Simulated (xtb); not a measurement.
# CH3Cl3Si (SMILES Cl[SiH2]C(Cl)Cl) at GFN2-xTB

Wanted: a geometry optimisation of CH3Cl3Si. 

The results are computed with xtb 6.7.1.

1 further run of the same task is left out (set aside as unsound or not needed).

## (1) Starting point

The species is CH3Cl3Si (8 atoms), meant as a singlet with charge 0. SMILES: `Cl[SiH2]C(Cl)Cl`. All atoms were displaced at random from a relaxed shape. The run starts from this shape.

Bond lengths: Cl1–Si2 1.895 Å, Si2–C3 1.906 Å, C3–Cl4 1.795 Å, C3–Cl5 1.614 Å, Si2–H6 1.438 Å, Si2–H7 1.555 Å, C3–H8 1.058 Å. Some angles: Cl1–Si2–C3 107.5°, Si2–C3–Cl4 111.3°, Si2–C3–Cl5 111.8°, Cl4–C3–Cl5 106.5°, Cl1–Si2–H6 110.4°, Cl1–Si2–H7 112.6°, C3–Si2–H6 106.7°, C3–Si2–H7 106.4°, Si2–C3–H8 117.6°, Cl4–C3–H8 104.0°.

## (2) A geometry optimisation at GFN2-xTB

File xcontrol:

```
$opt
   hessian=old
$end
```

File struc.xyz:

```xyz
8

Cl    -1.789620     1.376670     0.345910
Si    -0.171370     0.512850     0.820480
C      0.397860    -0.506550    -0.685790
Cl    -0.799830    -1.777130    -1.102840
Cl     0.567440     0.412690    -2.001920
H      0.858710     1.483510     1.074970
H     -0.351780    -0.495640     1.990440
H      1.311480    -1.033730    -0.603370
```

Command:

```bash
$ xtb struc.xyz --chrg 0 -I xcontrol --opt normal > run.log 2> xtb.err
```

The program printed:

```text
* xtb version 6.7.1
[...]
          :  # basis functions                  47          :
[...]
          :  # electrons                        32          :
[...]
          :  Hamiltonian                  GFN2-xTB          :
[...]
          :  net charge                          0          :
          :  unpaired electrons                  0          :
[...]
   *** convergence criteria satisfied after 16 iterations ***
[...]
   *** GEOMETRY OPTIMIZATION CONVERGED AFTER 8 ITERATIONS ***
[...]
   *** convergence criteria satisfied after 3 iterations ***
[...]
         ::                     SUMMARY                     ::
         :::::::::::::::::::::::::::::::::::::::::::::::::::::
         :: total energy             -19.087566324870 Eh    ::
         :: gradient norm              0.000450906491 Eh/a0 ::
         :: HOMO-LUMO gap              4.930950325851 eV    ::
         ::.................................................::
         :: SCC energy               -19.149960084763 Eh    ::
         :: -> isotropic ES            0.026494411888 Eh    ::
         :: -> anisotropic ES         -0.000894422397 Eh    ::
         :: -> anisotropic XC          0.000675700940 Eh    ::
         :: -> dispersion             -0.007635496635 Eh    ::
         :: repulsion energy           0.062393759893 Eh    ::
         :: add. restraining           0.000000000000 Eh    ::
         :: total charge              -0.000000000000 e     ::
         :::::::::::::::::::::::::::::::::::::::::::::::::::::
[...]
        16        2.0000           -0.4081653             -11.1067 (HOMO)
        17                         -0.2269562              -6.1758 (LUMO)
[...]
     #   Z          covCN         q      C6AA      α(0)
     1  17 Cl       0.805    -0.137   103.327    15.550
     2  14 Si       3.665     0.488    97.699    18.944
     3   6 C        3.569     0.024    20.980     6.666
     4  17 Cl       1.100    -0.180   104.843    15.665
     5  17 Cl       1.100    -0.180   104.845    15.665
     6   1 H        0.920    -0.036     3.770     3.037
     7   1 H        0.920    -0.036     3.768     3.036
     8   1 H        0.925     0.059     2.210     2.325
[...]
     #   Z sym  total        # sym  WBO       # sym  WBO       # sym  WBO
 ---------------------------------------------------------------------------
     1  17 Cl   1.368 --     2 Si   1.257
     2  14 Si   3.860 --     1 Cl   1.257     7 H    0.886     6 H    0.886
                             3 C    0.792
     3   6 C    3.835 --     8 H    0.991     4 Cl   0.976     5 Cl   0.976
                             2 Si   0.792
     4  17 Cl   1.052 --     3 C    0.976
     5  17 Cl   1.051 --     3 C    0.976
     6   1 H    0.999 --     2 Si   0.886
     7   1 H    0.999 --     2 Si   0.886
     8   1 H    0.997 --     3 C    0.991
 ---------------------------------------------------------------------------
[...]
molecular dipole:
                 x           y           z       tot (Debye)
 q only:        0.526       0.317       1.457
   full:        0.587       0.026       0.896       2.723
molecular quadrupole (traceless):
[...]
          | TOTAL ENERGY              -19.087566324870 Eh   |
          | GRADIENT NORM               0.000450906491 Eh/α |
          | HOMO-LUMO GAP               4.930950325851 eV   |
           -------------------------------------------------
[...]
```

Standard error:

```text
normal termination of xtb
```

It took 0.12 s on 1 thread of Intel Xeon at 2.70GHz, shared host.

Step by step:

| step | energy from the first frame kept (eV) |
| --- | --- |
| 0 | 0.0000 |
| 1 | -0.4259 |
| 2 | -0.5050 |
| 3 | -0.5292 |
| 4 | -0.5413 |
| 5 | -0.5439 |
| 6 | -0.5444 |
| 7 | -0.5445 |

After the run. Bond lengths: Cl1–Si2 1.985 Å, Si2–C3 1.932 Å, C3–Cl4 1.780 Å, C3–Cl5 1.780 Å, Si2–H6 1.458 Å, Si2–H7 1.458 Å, C3–H8 1.088 Å. Some angles: Cl1–Si2–C3 108.2°, Si2–C3–Cl4 110.0°, Si2–C3–Cl5 110.1°, Cl4–C3–Cl5 109.6°, Cl1–Si2–H6 111.6°, Cl1–Si2–H7 111.6°, C3–Si2–H6 105.8°, C3–Si2–H7 105.9°, Si2–C3–H8 114.2°, Cl4–C3–H8 106.4°.

## (3) Summary of results

At GFN2-xTB:

| quantity | value |
| --- | --- |
| total energy at the end | -19.08757 Eh |
| dipole moment | 2.72 D |
| HOMO energy | -11.11 eV |
| LUMO energy | -6.18 eV |
| HOMO–LUMO gap | 4.93 eV |
| dispersion energy | -20.05 kJ/mol |
| mean polarisability (D4 model) | 80.9 bohr³ |

In words: At the final geometry: Bond lengths: Cl1–Si2 1.985 Å, Si2–C3 1.932 Å, C3–Cl4 1.780 Å, C3–Cl5 1.780 Å, Si2–H6 1.458 Å, Si2–H7 1.458 Å, C3–H8 1.088 Å. Some angles: Cl1–Si2–C3 108.2°, Si2–C3–Cl4 110.0°, Si2–C3–Cl5 110.1°, Cl4–C3–Cl5 109.6°, Cl1–Si2–H6 111.6°, Cl1–Si2–H7 111.6°, C3–Si2–H6 105.8°, C3–Si2–H7 105.9°, Si2–C3–H8 114.2°, Cl4–C3–H8 106.4°. The optimisation took 8 steps and changed the energy by -0.544 eV.
